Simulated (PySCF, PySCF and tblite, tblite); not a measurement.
# C₃H₅F₃OSi₂: conformers and averaged spectra, part 2 of 3

PySCF and tblite. Atoms count from 0.

## (4) Shieldings, conformer 1: KT2/pcSseg-1 in methanol

Job settings and geometry (Å):

```
{"job": {"xc": "KT2", "basis": "pcSseg-1", "solvent": "methanol", "kind": "nmr", "pop": true}, "charge": 0, "multiplicity": 1}
C     -3.422366    -0.450850    -1.907249
C     -2.711785    -0.199838    -0.969853
Si    -1.628442     0.201214     0.476684
O     -0.125728    -0.356441     0.090300
Si     1.351018    -0.668305    -0.422253
C      2.484877     0.597235     0.527578
F      3.797265     0.455185     0.244354
F      2.385048     0.488281     1.869478
F      2.185143     1.883100     0.242219
H     -4.042007    -0.671611    -2.729048
H     -2.005394    -0.575883     1.654320
H     -1.514965     1.645536     0.654384
H      1.503060    -0.355217    -1.834992
H      1.743598    -1.992879     0.032361
```

Log:

```text
coarse grid: 13952 points
cycle   1  E = -1082.5423917610  dE =  1.254e+00  |g| = 1.379e+00  |ddm| = 3.545e+00
cycle   2  E = -1081.4273523757  dE =  1.115e+00  |g| = 2.785e+00  |ddm| = 3.087e+00
cycle   3  E = -1082.8385918656  dE = -1.411e+00  |g| = 3.289e-01  |ddm| = 2.600e+00
cycle   4  E = -1082.8566618328  dE = -1.807e-02  |g| = 1.799e-01  |ddm| = 4.347e-01
cycle   5  E = -1082.8616342250  dE = -4.972e-03  |g| = 7.396e-02  |ddm| = 1.469e-01
cycle   6  E = -1082.8628528249  dE = -1.219e-03  |g| = 2.705e-02  |ddm| = 6.370e-02
cycle   7  E = -1082.8630279668  dE = -1.751e-04  |g| = 8.486e-03  |ddm| = 2.249e-02
cycle   8  E = -1082.8630439992  dE = -1.603e-05  |g| = 1.176e-03  |ddm| = 7.822e-03
cycle   9  E = -1082.8630443038  dE = -3.046e-07  |g| = 4.998e-04  |ddm| = 1.647e-03
final grid: 130360 points
cycle  10  E = -1083.0836290809  dE = -2.259e-04  |g| = 4.357e-02  |ddm| = 6.909e-02
cycle  11  E = -1083.0830784219  dE =  5.507e-04  |g| = 7.261e-02  |ddm| = 5.902e-02
cycle  12  E = -1083.0839007273  dE = -8.223e-04  |g| = 5.590e-03  |ddm| = 3.968e-02
cycle  13  E = -1083.0839055505  dE = -4.823e-06  |g| = 2.250e-03  |ddm| = 6.580e-03
cycle  14  E = -1083.0839065407  dE = -9.902e-07  |g| = 4.917e-04  |ddm| = 1.916e-03
cycle  15  E = -1083.0839065922  dE = -5.153e-08  |g| = 1.821e-04  |ddm| = 5.225e-04
cycle  16  E = -1083.0839065991  dE = -6.832e-09  |g| = 8.931e-05  |ddm| = 1.768e-04
cycle  17  E = -1083.0839066010  dE = -1.896e-09  |g| = 1.364e-05  |ddm| = 6.959e-05
cycle  18  E = -1083.0839066010  dE = -5.093e-11  |g| = 1.683e-06  |ddm| = 1.735e-05
converged SCF energy = -1083.0839066010

GIAO shielding tensors (ppm)
atom      isotropic    diamagn.    paramagn.     s11        s22        s33       span
  0 C       89.450     257.731    -168.281      8.840     15.562    243.948    235.107
  1 C      106.659     257.458    -150.799     10.856     24.022    285.100    274.243
  2 Si     407.767     883.193    -475.426    368.052    398.619    456.629     88.576
  3 O      311.950     398.369     -86.418    249.178    304.036    382.636    133.458
  4 Si     404.019     883.046    -479.027    357.510    406.537    448.012     90.502
  5 C       47.492     254.301    -206.809     43.353     48.505     50.617      7.264
  6 F      239.349     471.934    -232.584    141.611    255.867    320.571    178.960
  7 F      232.297     476.493    -244.195    136.924    237.679    322.290    185.366
  8 F      231.904     477.522    -245.617    136.545    235.766    323.401    186.856
  9 H       28.847      33.102      -4.255     23.856     23.911     38.774     14.918
 10 H       26.116      28.079      -1.963     22.324     24.869     31.156      8.833
 11 H       26.067      29.196      -3.129     22.154     25.514     30.532      8.378
 12 H       26.347      29.293      -2.946     22.841     25.226     30.974      8.133
 13 H       26.436      28.540      -2.105     22.904     24.986     31.418      8.514
```

It took 18 s on 1 thread of Arm Neoverse V2, shared host.

In short: HOMO -7.22 eV, LUMO -1.65 eV; dipole 3.49 D.

## (5) Single-point energy, conformer 1: PBE0/def2-SVP in methanol

The job, as its differences from that of step 4:

```diff
@@ -1,2 +1,2 @@
-{"job": {"xc": "KT2", "basis": "pcSseg-1", "solvent": "methanol", "kind": "nmr", "pop": true}, "charge": 0, "multiplicity": 1}
+{"job": {"xc": "PBE0", "basis": "def2-SVP", "solvent": "methanol", "kind": "sp"}, "charge": 0, "multiplicity": 1}
 C     -3.422366    -0.450850    -1.907249
```

Log:

```text
coarse grid: 13952 points
cycle   1  E = -1069.4015851932  dE =  1.157e+00  |g| = 1.110e+00  |ddm| = 3.975e+00
cycle   2  E = -1069.1037943970  dE =  2.978e-01  |g| = 1.704e+00  |ddm| = 2.009e+00
cycle   3  E = -1069.6241921718  dE = -5.204e-01  |g| = 1.295e-01  |ddm| = 1.318e+00
cycle   4  E = -1069.6271183727  dE = -2.926e-03  |g| = 6.789e-02  |ddm| = 1.720e-01
cycle   5  E = -1069.6279805778  dE = -8.622e-04  |g| = 2.000e-02  |ddm| = 5.873e-02
cycle   6  E = -1069.6280655416  dE = -8.496e-05  |g| = 6.599e-03  |ddm| = 1.922e-02
cycle   7  E = -1069.6280756529  dE = -1.011e-05  |g| = 1.954e-03  |ddm| = 6.008e-03
cycle   8  E = -1069.6280765811  dE = -9.281e-07  |g| = 1.745e-04  |ddm| = 1.713e-03
final grid: 130360 points
cycle   9  E = -1069.7735047375  dE = -2.544e-05  |g| = 8.482e-03  |ddm| = 2.040e-02
cycle  10  E = -1069.7734895888  dE =  1.515e-05  |g| = 1.256e-02  |ddm| = 1.513e-02
cycle  11  E = -1069.7735185582  dE = -2.897e-05  |g| = 7.938e-04  |ddm| = 9.078e-03
cycle  12  E = -1069.7735186940  dE = -1.358e-07  |g| = 2.655e-04  |ddm| = 8.493e-04
cycle  13  E = -1069.7735187048  dE = -1.077e-08  |g| = 1.186e-04  |ddm| = 2.565e-04
cycle  14  E = -1069.7735187081  dE = -3.271e-09  |g| = 3.875e-05  |ddm| = 1.136e-04
cycle  15  E = -1069.7735187084  dE = -3.461e-10  |g| = 1.072e-05  |ddm| = 3.523e-05
converged SCF energy = -1069.7735187084
```

Run time: 8.5 s. Hardware: 1 thread of Arm Neoverse V2, shared host.

In short: HOMO -8.40 eV, LUMO -0.46 eV; dipole 3.55 D.

## (6) Shieldings, conformer 2: KT2/pcSseg-1 in methanol

Job settings and geometry (Å):

```
{"job": {"xc": "KT2", "basis": "pcSseg-1", "solvent": "methanol", "kind": "nmr", "pop": false}, "charge": 0, "multiplicity": 1}
C      3.498986    -0.199306    -1.153554
C      2.681484    -0.084509    -0.278773
Si     1.425998     0.105866     1.067288
O      0.041481    -0.609086     0.520770
Si    -1.326377    -0.918146    -0.239006
C     -2.359981     0.728180    -0.131639
F     -1.734883     1.774308    -0.714711
F     -2.601179     1.110731     1.141044
F     -3.569326     0.645452    -0.725314
H      4.212946    -0.301710    -1.920236
H      1.129214     1.514268     1.306968
H      1.770097    -0.697114     2.238138
H     -2.062433    -1.913472     0.524146
H     -1.106705    -1.155936    -1.657286
```

Log:

```text
coarse grid: 13952 points
cycle   1  E = -1082.5435827189  dE =  1.253e+00  |g| = 1.379e+00  |ddm| = 3.546e+00
cycle   2  E = -1081.4192136910  dE =  1.124e+00  |g| = 2.792e+00  |ddm| = 3.069e+00
cycle   3  E = -1082.8394216384  dE = -1.420e+00  |g| = 3.328e-01  |ddm| = 2.579e+00
cycle   4  E = -1082.8581868546  dE = -1.877e-02  |g| = 1.788e-01  |ddm| = 4.380e-01
cycle   5  E = -1082.8630985145  dE = -4.912e-03  |g| = 7.166e-02  |ddm| = 1.451e-01
cycle   6  E = -1082.8642154798  dE = -1.117e-03  |g| = 2.739e-02  |ddm| = 6.269e-02
cycle   7  E = -1082.8643960355  dE = -1.806e-04  |g| = 8.686e-03  |ddm| = 2.280e-02
cycle   8  E = -1082.8644129685  dE = -1.693e-05  |g| = 1.192e-03  |ddm| = 7.948e-03
cycle   9  E = -1082.8644132812  dE = -3.127e-07  |g| = 5.051e-04  |ddm| = 1.662e-03
final grid: 130360 points
cycle  10  E = -1083.0839103989  dE = -2.018e-04  |g| = 4.431e-02  |ddm| = 7.141e-02
cycle  11  E = -1083.0833368846  dE =  5.735e-04  |g| = 7.411e-02  |ddm| = 6.031e-02
cycle  12  E = -1083.0841908942  dE = -8.540e-04  |g| = 5.669e-03  |ddm| = 4.070e-02
cycle  13  E = -1083.0841958716  dE = -4.977e-06  |g| = 2.318e-03  |ddm| = 6.712e-03
cycle  14  E = -1083.0841969068  dE = -1.035e-06  |g| = 4.925e-04  |ddm| = 1.939e-03
cycle  15  E = -1083.0841969589  dE = -5.206e-08  |g| = 1.819e-04  |ddm| = 5.252e-04
cycle  16  E = -1083.0841969658  dE = -6.922e-09  |g| = 8.705e-05  |ddm| = 1.755e-04
cycle  17  E = -1083.0841969676  dE = -1.808e-09  |g| = 1.387e-05  |ddm| = 6.856e-05
cycle  18  E = -1083.0841969677  dE = -4.752e-11  |g| = 1.794e-06  |ddm| = 1.751e-05
converged SCF energy = -1083.0841969677

GIAO shielding tensors (ppm)
atom      isotropic    diamagn.    paramagn.     s11        s22        s33       span
  0 C       89.068     258.051    -168.983      8.766     14.740    243.698    234.932
  1 C      107.072     258.117    -151.045     12.265     23.975    284.976    272.712
  2 Si     407.090     883.163    -476.073    367.561    397.410    456.298     88.736
  3 O      310.761     399.131     -88.370    246.955    317.954    367.374    120.418
  4 Si     403.508     882.927    -479.419    357.841    404.837    447.846     90.004
  5 C       47.524     253.304    -205.780     43.619     48.488     50.466      6.847
  6 F      231.101     478.995    -247.894    134.951    238.341    320.009    185.058
  7 F      230.460     476.122    -245.662    133.960    236.860    320.561    186.601
  8 F      238.544     472.300    -233.756    141.365    253.649    320.617    179.253
  9 H       28.828      33.318      -4.491     23.812     23.917     38.754     14.942
 10 H       26.053      29.572      -3.520     22.290     25.589     30.279      7.989
 11 H       26.112      27.450      -1.338     22.340     24.624     31.374      9.034
 12 H       26.445      28.089      -1.645     22.948     24.823     31.563      8.616
 13 H       26.339      29.614      -3.275     22.960     25.128     30.931      7.971
```

It took 17 s on 1 thread of Arm Neoverse V2, shared host.

In short: HOMO -7.22 eV, LUMO -1.67 eV; dipole 3.14 D.

## (7) Single-point energy, conformer 2: PBE0/def2-SVP in methanol

The job, as its differences from that of step 6:

```diff
@@ -1,2 +1,2 @@
-{"job": {"xc": "KT2", "basis": "pcSseg-1", "solvent": "methanol", "kind": "nmr", "pop": false}, "charge": 0, "multiplicity": 1}
+{"job": {"xc": "PBE0", "basis": "def2-SVP", "solvent": "methanol", "kind": "sp"}, "charge": 0, "multiplicity": 1}
 C      3.498986    -0.199306    -1.153554
```

Log:

```text
coarse grid: 13952 points
cycle   1  E = -1069.4021782319  dE =  1.156e+00  |g| = 1.111e+00  |ddm| = 3.972e+00
cycle   2  E = -1069.1010164753  dE =  3.012e-01  |g| = 1.709e+00  |ddm| = 2.009e+00
cycle   3  E = -1069.6251263021  dE = -5.241e-01  |g| = 1.302e-01  |ddm| = 1.318e+00
cycle   4  E = -1069.6280995316  dE = -2.973e-03  |g| = 6.761e-02  |ddm| = 1.725e-01
cycle   5  E = -1069.6289528449  dE = -8.533e-04  |g| = 1.926e-02  |ddm| = 5.816e-02
cycle   6  E = -1069.6290302604  dE = -7.742e-05  |g| = 6.372e-03  |ddm| = 1.861e-02
cycle   7  E = -1069.6290396306  dE = -9.370e-06  |g| = 2.023e-03  |ddm| = 5.906e-03
final grid: 130360 points
cycle   8  E = -1069.7736833138  dE = -2.020e-05  |g| = 9.140e-03  |ddm| = 1.967e-02
cycle   9  E = -1069.7736578408  dE =  2.547e-05  |g| = 1.462e-02  |ddm| = 1.717e-02
cycle  10  E = -1069.7736994713  dE = -4.163e-05  |g| = 1.160e-03  |ddm| = 1.067e-02
cycle  11  E = -1069.7736997746  dE = -3.032e-07  |g| = 3.706e-04  |ddm| = 1.096e-03
cycle  12  E = -1069.7736998064  dE = -3.183e-08  |g| = 1.250e-04  |ddm| = 3.733e-04
cycle  13  E = -1069.7736998100  dE = -3.610e-09  |g| = 2.981e-05  |ddm| = 1.162e-04
cycle  14  E = -1069.7736998101  dE = -1.410e-10  |g| = 8.751e-06  |ddm| = 2.669e-05
converged SCF energy = -1069.7736998101
```

It took 8.1 s on 1 thread of Arm Neoverse V2, shared host.

In short: HOMO -8.41 eV, LUMO -0.48 eV; dipole 3.18 D.

## (8) Shieldings, conformer 3: KT2/pcSseg-1 in methanol

Job settings and geometry (Å):

```
{"job": {"xc": "KT2", "basis": "pcSseg-1", "solvent": "methanol", "kind": "nmr", "pop": false}, "charge": 0, "multiplicity": 1}
C      2.111042    -1.555397     2.219257
C      1.933452    -0.616266     1.489027
Si     1.642435     0.830751     0.374722
O      0.588095     0.339830    -0.798405
Si    -0.703720    -0.209654    -1.555415
C     -2.224233     0.303904    -0.453618
F     -2.241333     1.625552    -0.174502
F     -2.238435    -0.322296     0.742773
F     -3.418065     0.034236    -1.023379
H      2.266099    -2.378196     2.857118
H      2.840194     1.166150    -0.392048
H      1.003381     1.929576     1.091169
H     -0.712959    -1.663701    -1.590578
H     -0.846631     0.515039    -2.808289
```

Log:

```text
coarse grid: 13952 points
cycle   1  E = -1082.5435588067  dE =  1.254e+00  |g| = 1.379e+00  |ddm| = 3.546e+00
cycle   2  E = -1081.4154060773  dE =  1.128e+00  |g| = 2.796e+00  |ddm| = 3.033e+00
cycle   3  E = -1082.8392430399  dE = -1.424e+00  |g| = 3.342e-01  |ddm| = 2.541e+00
cycle   4  E = -1082.8583204144  dE = -1.908e-02  |g| = 1.783e-01  |ddm| = 4.399e-01
cycle   5  E = -1082.8632202322  dE = -4.900e-03  |g| = 7.032e-02  |ddm| = 1.439e-01
cycle   6  E = -1082.8642795695  dE = -1.059e-03  |g| = 2.749e-02  |ddm| = 6.208e-02
cycle   7  E = -1082.8644618766  dE = -1.823e-04  |g| = 8.814e-03  |ddm| = 2.284e-02
cycle   8  E = -1082.8644793827  dE = -1.751e-05  |g| = 1.202e-03  |ddm| = 7.998e-03
cycle   9  E = -1082.8644797007  dE = -3.180e-07  |g| = 5.090e-04  |ddm| = 1.678e-03
final grid: 130360 points
cycle  10  E = -1083.0837961690  dE = -1.925e-04  |g| = 4.439e-02  |ddm| = 7.266e-02
cycle  11  E = -1083.0832240755  dE =  5.721e-04  |g| = 7.413e-02  |ddm| = 6.042e-02
cycle  12  E = -1083.0840787167  dE = -8.546e-04  |g| = 5.591e-03  |ddm| = 4.053e-02
cycle  13  E = -1083.0840835994  dE = -4.883e-06  |g| = 2.244e-03  |ddm| = 6.622e-03
cycle  14  E = -1083.0840845809  dE = -9.815e-07  |g| = 4.928e-04  |ddm| = 1.919e-03
cycle  15  E = -1083.0840846326  dE = -5.174e-08  |g| = 1.693e-04  |ddm| = 5.125e-04
cycle  16  E = -1083.0840846383  dE = -5.715e-09  |g| = 8.749e-05  |ddm| = 1.679e-04
cycle  17  E = -1083.0840846402  dE = -1.844e-09  |g| = 1.386e-05  |ddm| = 6.812e-05
cycle  18  E = -1083.0840846402  dE = -4.957e-11  |g| = 1.485e-06  |ddm| = 1.732e-05
converged SCF energy = -1083.0840846402

GIAO shielding tensors (ppm)
atom      isotropic    diamagn.    paramagn.     s11        s22        s33       span
  0 C       88.763     258.405    -169.642      8.590     14.576    243.122    234.532
  1 C      107.103     258.796    -151.693     12.154     24.408    284.748    272.594
  2 Si     407.029     883.158    -476.129    367.446    397.383    456.259     88.813
  3 O      310.654     399.113     -88.458    247.126    340.437    344.400     97.273
  4 Si     403.002     882.894    -479.892    357.677    403.809    447.519     89.842
  5 C       47.325     251.907    -204.582     43.594     48.127     50.254      6.660
  6 F      231.067     477.185    -246.118    133.519    237.604    322.077    188.558
  7 F      231.956     479.548    -247.591    138.617    236.747    320.505    181.888
  8 F      238.363     472.454    -234.091    141.256    253.500    320.334    179.078
  9 H       28.815      33.567      -4.752     23.760     23.985     38.701     14.941
 10 H       26.121      27.143      -1.022     22.342     24.537     31.482      9.140
 11 H       26.069      29.381      -3.312     22.545     25.172     30.490      7.945
 12 H       26.371      29.447      -3.076     23.183     24.910     31.019      7.836
 13 H       26.457      27.894      -1.437     22.941     24.813     31.617      8.676
```

It took 17 s on 1 thread of Arm Neoverse V2, shared host.

In short: HOMO -7.22 eV, LUMO -1.68 eV; dipole 2.85 D.

## (9) Single-point energy, conformer 3: PBE0/def2-SVP in methanol

The job, as its differences from that of step 8:

```diff
@@ -1,2 +1,2 @@
-{"job": {"xc": "KT2", "basis": "pcSseg-1", "solvent": "methanol", "kind": "nmr", "pop": false}, "charge": 0, "multiplicity": 1}
+{"job": {"xc": "PBE0", "basis": "def2-SVP", "solvent": "methanol", "kind": "sp"}, "charge": 0, "multiplicity": 1}
 C      2.111042    -1.555397     2.219257
```

Log:

```text
coarse grid: 13952 points
cycle   1  E = -1069.4021446503  dE =  1.157e+00  |g| = 1.112e+00  |ddm| = 3.973e+00
cycle   2  E = -1069.0997261564  dE =  3.024e-01  |g| = 1.711e+00  |ddm| = 2.005e+00
cycle   3  E = -1069.6252396599  dE = -5.255e-01  |g| = 1.302e-01  |ddm| = 1.315e+00
cycle   4  E = -1069.6282262922  dE = -2.987e-03  |g| = 6.720e-02  |ddm| = 1.724e-01
cycle   5  E = -1069.6290696212  dE = -8.433e-04  |g| = 1.863e-02  |ddm| = 5.750e-02
cycle   6  E = -1069.6291409345  dE = -7.131e-05  |g| = 6.116e-03  |ddm| = 1.804e-02
cycle   7  E = -1069.6291494744  dE = -8.540e-06  |g| = 2.082e-03  |ddm| = 5.776e-03
final grid: 130360 points
cycle   8  E = -1069.7735351955  dE = -2.075e-05  |g| = 8.975e-03  |ddm| = 2.080e-02
cycle   9  E = -1069.7735098962  dE =  2.530e-05  |g| = 1.443e-02  |ddm| = 1.692e-02
cycle  10  E = -1069.7735508091  dE = -4.091e-05  |g| = 1.221e-03  |ddm| = 1.050e-02
cycle  11  E = -1069.7735511514  dE = -3.422e-07  |g| = 3.487e-04  |ddm| = 1.122e-03
cycle  12  E = -1069.7735511793  dE = -2.800e-08  |g| = 1.244e-04  |ddm| = 3.641e-04
cycle  13  E = -1069.7735511829  dE = -3.524e-09  |g| = 2.987e-05  |ddm| = 1.155e-04
cycle  14  E = -1069.7735511830  dE = -1.394e-10  |g| = 8.531e-06  |ddm| = 2.704e-05
converged SCF energy = -1069.7735511830
```

It took 8.4 s on 1 thread of Arm Neoverse V2, shared host.

This run: HOMO -8.41 eV, LUMO -0.49 eV; dipole 2.87 D.

## (10) Shieldings, conformer 4: KT2/pcSseg-1 in methanol

Job settings and geometry (Å):

```
{"job": {"xc": "KT2", "basis": "pcSseg-1", "solvent": "methanol", "kind": "nmr", "pop": false}, "charge": 0, "multiplicity": 1}
C      2.657018     1.154122     0.310437
C      2.159997     0.148792    -0.124299
Si     1.329696    -1.365726    -0.776977
O     -0.261394    -1.315998    -0.328169
Si    -1.659326    -0.760367     0.201715
C     -1.502706     1.179381     0.232563
F     -1.036719     1.684759    -0.929200
F     -0.663378     1.625638     1.191495
F     -2.678634     1.805438     0.458444
H      3.092621     2.033539     0.690369
H      1.824308    -2.575400    -0.122785
H      1.304685    -1.383791    -2.236940
H     -1.874033    -1.162081     1.583517
H     -2.692812    -1.068780    -0.774526
```

Log:

```text
coarse grid: 13952 points
cycle   1  E = -1082.5454317614  dE =  1.256e+00  |g| = 1.379e+00  |ddm| = 3.546e+00
cycle   2  E = -1081.4248436409  dE =  1.121e+00  |g| = 2.790e+00  |ddm| = 3.112e+00
cycle   3  E = -1082.8413405126  dE = -1.416e+00  |g| = 3.296e-01  |ddm| = 2.620e+00
cycle   4  E = -1082.8597400714  dE = -1.840e-02  |g| = 1.776e-01  |ddm| = 4.319e-01
cycle   5  E = -1082.8646011935  dE = -4.861e-03  |g| = 7.010e-02  |ddm| = 1.435e-01
cycle   6  E = -1082.8656492053  dE = -1.048e-03  |g| = 2.744e-02  |ddm| = 6.205e-02
cycle   7  E = -1082.8658310976  dE = -1.819e-04  |g| = 8.816e-03  |ddm| = 2.267e-02
cycle   8  E = -1082.8658487084  dE = -1.761e-05  |g| = 1.207e-03  |ddm| = 8.057e-03
cycle   9  E = -1082.8658490266  dE = -3.182e-07  |g| = 5.213e-04  |ddm| = 1.683e-03
final grid: 130360 points
cycle  10  E = -1083.0843819681  dE = -1.962e-04  |g| = 4.440e-02  |ddm| = 7.056e-02
cycle  11  E = -1083.0838100855  dE =  5.719e-04  |g| = 7.417e-02  |ddm| = 6.009e-02
cycle  12  E = -1083.0846635503  dE = -8.535e-04  |g| = 5.433e-03  |ddm| = 4.024e-02
cycle  13  E = -1083.0846681505  dE = -4.600e-06  |g| = 2.104e-03  |ddm| = 6.326e-03
cycle  14  E = -1083.0846690249  dE = -8.744e-07  |g| = 4.463e-04  |ddm| = 1.877e-03
cycle  15  E = -1083.0846690660  dE = -4.112e-08  |g| = 1.095e-04  |ddm| = 4.533e-04
cycle  16  E = -1083.0846690672  dE = -1.224e-09  |g| = 8.247e-05  |ddm| = 1.313e-04
cycle  17  E = -1083.0846690689  dE = -1.724e-09  |g| = 1.678e-05  |ddm| = 6.303e-05
cycle  18  E = -1083.0846690690  dE = -7.685e-11  |g| = 1.617e-06  |ddm| = 1.839e-05
converged SCF energy = -1083.0846690690

GIAO shielding tensors (ppm)
atom      isotropic    diamagn.    paramagn.     s11        s22        s33       span
  0 C       87.552     258.622    -171.070      8.790     13.216    240.650    231.860
  1 C      107.243     261.018    -153.775     12.403     26.045    283.282    270.879
  2 Si     407.005     883.340    -476.335    367.494    397.733    455.787     88.293
  3 O      311.828     399.869     -88.042    246.648    304.341    384.494    137.847
  4 Si     402.897     882.944    -480.047    354.105    407.395    447.192     93.088
  5 C       47.302     249.610    -202.308     44.463     47.679     49.764      5.301
  6 F      231.071     479.374    -248.304    134.654    243.551    315.007    180.353
  7 F      225.773     479.797    -254.025    127.305    232.794    317.219    189.913
  8 F      238.745     473.254    -234.509    141.457    254.619    320.159    178.702
  9 H       28.771      33.872      -5.101     23.545     24.365     38.403     14.858
 10 H       26.106      27.425      -1.318     22.403     24.369     31.547      9.143
 11 H       26.065      28.223      -2.158     22.711     24.246     31.237      8.526
 12 H       26.402      28.824      -2.422     23.240     24.539     31.426      8.186
 13 H       26.435      28.065      -1.630     23.030     24.695     31.580      8.549
```

Run time: 17 s. Hardware: 1 thread of Arm Neoverse V2, shared host.

Key values: HOMO -7.21 eV, LUMO -1.71 eV; dipole 2.22 D.

## (11) Single-point energy, conformer 4: PBE0/def2-SVP in methanol

The job, as its differences from that of step 10:

```diff
@@ -1,2 +1,2 @@
-{"job": {"xc": "KT2", "basis": "pcSseg-1", "solvent": "methanol", "kind": "nmr", "pop": false}, "charge": 0, "multiplicity": 1}
+{"job": {"xc": "PBE0", "basis": "def2-SVP", "solvent": "methanol", "kind": "sp"}, "charge": 0, "multiplicity": 1}
 C      2.657018     1.154122     0.310437
```

Log:

```text
coarse grid: 13952 points
cycle   1  E = -1069.4029991091  dE =  1.161e+00  |g| = 1.110e+00  |ddm| = 3.990e+00
cycle   2  E = -1069.1016732796  dE =  3.013e-01  |g| = 1.709e+00  |ddm| = 2.015e+00
cycle   3  E = -1069.6257204757  dE = -5.240e-01  |g| = 1.287e-01  |ddm| = 1.323e+00
cycle   4  E = -1069.6286395752  dE = -2.919e-03  |g| = 6.622e-02  |ddm| = 1.701e-01
cycle   5  E = -1069.6294590768  dE = -8.195e-04  |g| = 1.769e-02  |ddm| = 5.654e-02
cycle   6  E = -1069.6295219001  dE = -6.282e-05  |g| = 5.677e-03  |ddm| = 1.712e-02
cycle   7  E = -1069.6295290411  dE = -7.141e-06  |g| = 2.183e-03  |ddm| = 5.549e-03
final grid: 130360 points
cycle   8  E = -1069.7734295114  dE = -2.022e-05  |g| = 9.099e-03  |ddm| = 2.041e-02
cycle   9  E = -1069.7734018874  dE =  2.762e-05  |g| = 1.482e-02  |ddm| = 1.723e-02
cycle  10  E = -1069.7734457229  dE = -4.384e-05  |g| = 1.370e-03  |ddm| = 1.080e-02
cycle  11  E = -1069.7734461670  dE = -4.442e-07  |g| = 3.348e-04  |ddm| = 1.225e-03
cycle  12  E = -1069.7734461925  dE = -2.554e-08  |g| = 1.249e-04  |ddm| = 3.552e-04
cycle  13  E = -1069.7734461960  dE = -3.486e-09  |g| = 2.921e-05  |ddm| = 1.155e-04
cycle  14  E = -1069.7734461962  dE = -1.353e-10  |g| = 8.442e-06  |ddm| = 2.647e-05
converged SCF energy = -1069.7734461962
```

Wall time 8.9 s (1 thread of Arm Neoverse V2, shared host).

Key values: HOMO -8.40 eV, LUMO -0.52 eV; dipole 2.20 D.

[end of part 2 of 3]
